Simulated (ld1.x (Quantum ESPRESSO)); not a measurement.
**Pseudopotential generation for gallium: TM, PBEsol**

Task: generate the file, and judge it by its errors in other configurations, its logarithmic derivatives, its ghosts and its cutoff.

Program: ld1.x (Quantum ESPRESSO) 7.5. Reference atom: PBEsol, scalar-relativistic, spherical and spin-unpolarised. All values are calculated.

## (1) The atom and the settings

Typed settings, in words:

- element: gallium (Ga, Z = 31)
- type: norm-conserving Troullier–Martins (Kleinman–Bylander form)
- frozen core: [Ne]
- valence charge: 21
- reference configuration: 3s2 3p6 3d10 4s2 4p0.75 (charge +0.25)
- partial waves: 3p (bound): rc 0.70 bohr; 3d (bound): rc 0.90 bohr; 4f channel at 0.25 Ry: rc 0.80 bohr; 3s (bound): rc 0.90 bohr
- occupied shells without a wave: 4p, 4s
- local potential: the s channel
- core correction: a·sin(br)/r model core inside 0.35 bohr

An earlier all-electron run gives the scale for the radii.

All-electron outer shells of the reference configuration (PBEsol, scalar-relativistic, ld1.x):

```tsv
shell	level (eV)	outermost node (bohr)	outermost maximum (bohr)
2s	-1263.05	0.07	0.18
2p	-1100.07	–	0.15
3s	-149.62	0.27	0.56
3p	-100.52	0.24	0.56
3d	-21.00	–	0.53
4s	-10.65	0.81	1.87
4p	-4.04	0.87	2.47
```

## (2) Generating the potential

Contents of Ga.in:

```
 &input
   title='Ga', zed=31., rel=1, dft='PBESOL', iswitch=3,
   config='[Ar] 3d10 4s2 4p0.75 4f-2',
   nld=4, rlderiv=1.00, eminld=-13.0, emaxld=5.0, deld=0.04
 /
 &inputp
   pseudotype=2, tm=.true., lloc=0,
   nlcc=.true., rcore=0.35,
   file_pseudopw='Ga.UPF', file_wfcaegen='ae.wfc', file_wfcncgen='nc.wfc', file_beta='beta', file_chi='chi'
 /
4
3P  2  1   6.00   0.00  0.70  0.70  0.0
3D  3  2  10.00   0.00  0.90  0.90  0.0
4F  4  3  -2.00   0.25  0.80  0.80  0.0
3S  1  0   2.00   0.00  0.90  0.90  0.0
 &test
   configts(1)='3s2 3p6 3d10 4s2 4p0.75'
 /
```

Launch:

```
$ ld1.x < Ga.in > Ga.out
```

Output in Ga.out (without the banner and most projector matrices):

```text
     Program LD1 v.7.5
     --------------------------- All-electron run ----------------------------

     Ga
     scalar relativistic calculation

     atomic number is 31.00
     dft =PBESOL   lsd =0 sic =0 latt =0  beta=0.20 tr2=1.0E-14
     Exchange-correlation= PBESOL
                           (   1   4  10   8   0   0   0)
     mesh =1205 r(mesh) = 101.09016 a.u. xmin = -7.00 dx = 0.01250
     1 Ry =  13.60569312 eV, c = 137.03599908

     n l     nl                  e(Ry)          e(Ha)          e(eV)
     1 0     1S 1( 2.00)      -751.3751      -375.6876    -10222.9795
     2 0     2S 1( 2.00)       -92.8324       -46.4162     -1263.0497
     2 1     2P 1( 6.00)       -80.8537       -40.4268     -1100.0701
     3 0     3S 1( 2.00)       -10.9967        -5.4984      -149.6180
     3 1     3P 1( 6.00)        -7.3883        -3.6942      -100.5233
     3 2     3D 1(10.00)        -1.5436        -0.7718       -21.0017
     4 0     4S 1( 2.00)        -0.7825        -0.3913       -10.6468
     4 1     4P 1( 0.75)        -0.2966        -0.1483        -4.0348

     final scf error:  5.7E-15 reached in  33 iterations

     Etot =   -3884.859390 Ry,   -1942.429695 Ha,  -52856.204681 eV

     Ekin =    3950.518499 Ry,    1975.259249 Ha,   53749.542368 eV
     Encl =   -9361.332535 Ry,   -4680.666267 Ha, -127367.417692 eV
     Eh   =    1673.803227 Ry,     836.901613 Ha,   22773.253051 eV
     Exc  =    -147.848580 Ry,     -73.924290 Ha,   -2011.582407 eV

     normalization and overlap integrals

     s(1S/1S) =  1.000000  <r> =   0.0486  <r2> =    0.0032  r(max) =   0.0319
     s(2S/2S) =  1.000000  <r> =   0.2180  <r2> =    0.0561  r(max) =   0.1833
     s(2P/2P) =  1.000000  <r> =   0.1908  <r2> =    0.0446  r(max) =   0.1464
     s(3S/3S) =  1.000000  <r> =   0.6523  <r2> =    0.4916  r(max) =   0.5647
     s(3P/3P) =  1.000000  <r> =   0.6796  <r2> =    0.5450  r(max) =   0.5647
     s(3D/3D) =  1.000000  <r> =   0.8104  <r2> =    0.8620  r(max) =   0.5305
     s(4S/4S) =  1.000000  <r> =   2.3091  <r2> =    6.1838  r(max) =   1.8748
     s(4P/4P) =  1.000000  <r> =   3.2108  <r2> =   12.2988  r(max) =   2.4683

     ------------------------ End of All-electron run ------------------------

     --------------------- Generating NC pseudopotential ---------------------

      Generating local pot.: lloc=0, matching radius rcloc =   0.9000

      Computing core charge for nlcc:

       r > 0.35 : true rho core
       r < 0.35 : rho core = a sin(br)/r    a=  47.30  b=   7.62

      Integrated core pseudo-charge :   5.56

      Wfc   3P  rcut= 0.698  Using Troullier-Martins method

      Wfc   3D  rcut= 0.897  Using Troullier-Martins method

      Wfc   4F  rcut= 0.791  Using Troullier-Martins method

     ------------------- End of pseudopotential generation -------------------

     [... the all-electron block is printed once more ...]


     Computing logarithmic derivative in   0.99729
     Computing logarithmic derivative in   0.99729
     Computing the partial wave expansion
       no projector for channel:   0
     R is outside the sphere for l=    1 j= 0.00
     R is outside the sphere for l=    2 j= 0.00
     R is outside the sphere for l=    3 j= 0.00

     ---------------------- Testing the pseudopotential ----------------------

     Ga
     scalar relativistic calculation

     atomic number is 31.00   valence charge is 21.00
     dft =PBESOL   lsd =0 sic =0 latt =0  beta=0.20 tr2=1.0E-14
     mesh =1205 r(mesh) = 101.09016 xmin = -7.00 dx = 0.01250

     n l     nl             e AE (Ry)        e PS (Ry)    De AE-PS (Ry)
     1 0     3S   1( 2.00)      -10.99672      -10.99677        0.00005
     2 1     3P   1( 6.00)       -7.38832       -7.38862        0.00030
     3 2     3D   1(10.00)       -1.54360       -1.54362        0.00002
     2 0     4S   1( 2.00)       -0.78253       -0.82752        0.04500  !
     3 1     4P   1( 0.75)       -0.29655       -0.30264        0.00608  !

     eps = 3.6E-15  iter = 19

     Etot =   -3884.859390 Ry,   -1942.429695 Ha,  -52856.204681 eV
     Etotps =  -529.775916 Ry,    -264.887958 Ha,   -7207.968535 eV

     Ekin =     315.371603 Ry,     157.685801 Ha,    4290.849245 eV
     Encl =   -1099.622179 Ry,    -549.811090 Ha,  -14961.121925 eV
     Ehrt =     447.329773 Ry,     223.664887 Ha,    6086.231621 eV
     Ecxc =     -60.451041 Ry,     -30.225521 Ha,    -822.478315 eV
     (Ecc =     -11.415637 Ry,      -5.707818 Ha,    -155.317652 eV)
     Epseu=    -132.404071 Ry,     -66.202036 Ha,   -1801.449161 eV

     ---------------------- End of pseudopotential test ----------------------
```

Run time: 2.2 s. Hardware: 1 thread, shared host. (Generation and the later configuration tests together.)

Partial waves on a coarse radial grid (AE all-electron, PS pseudo):

```csv
r (bohr),3d AE,3d PS,3p AE,3p PS
0.045,0.0217,0.0045,-0.3394,0.0199
0.090,0.1143,0.0342,-0.6527,0.0784
0.135,0.2623,0.1078,-0.6657,0.1725
0.180,0.4326,0.2318,-0.4485,0.2971
0.225,0.5994,0.3987,-0.1175,0.4452
0.270,0.7470,0.5893,0.2376,0.6079
0.315,0.8682,0.7783,0.5629,0.7749
0.360,0.9613,0.9418,0.8319,0.9345
0.405,1.0275,1.0635,1.0361,1.0751
0.450,1.0695,1.1377,1.1775,1.1868
0.495,1.0911,1.1681,1.2633,1.2628
0.540,1.0960,1.1649,1.3031,1.3016
0.585,1.0879,1.1396,1.3066,1.3060
0.630,1.0697,1.1027,1.2825,1.2824
0.675,1.0442,1.0616,1.2385,1.2385
0.720,1.0133,1.0206,1.1808,1.1808
0.765,0.9788,0.9809,1.1143,1.1143
0.810,0.9420,0.9423,1.0429,1.0429
0.855,0.9038,0.9038,0.9695,0.9695
0.900,0.8651,0.8651,0.8961,0.8961
0.945,0.8264,0.8264,0.8244,0.8244
0.990,0.7881,0.7881,0.7553,0.7553
1.035,0.7506,0.7506,0.6897,0.6897
1.080,0.7141,0.7141,0.6280,0.6280
1.125,0.6787,0.6787,0.5703,0.5703
1.170,0.6447,0.6447,0.5168,0.5168
```

(Part 1 of 2 ends here.)
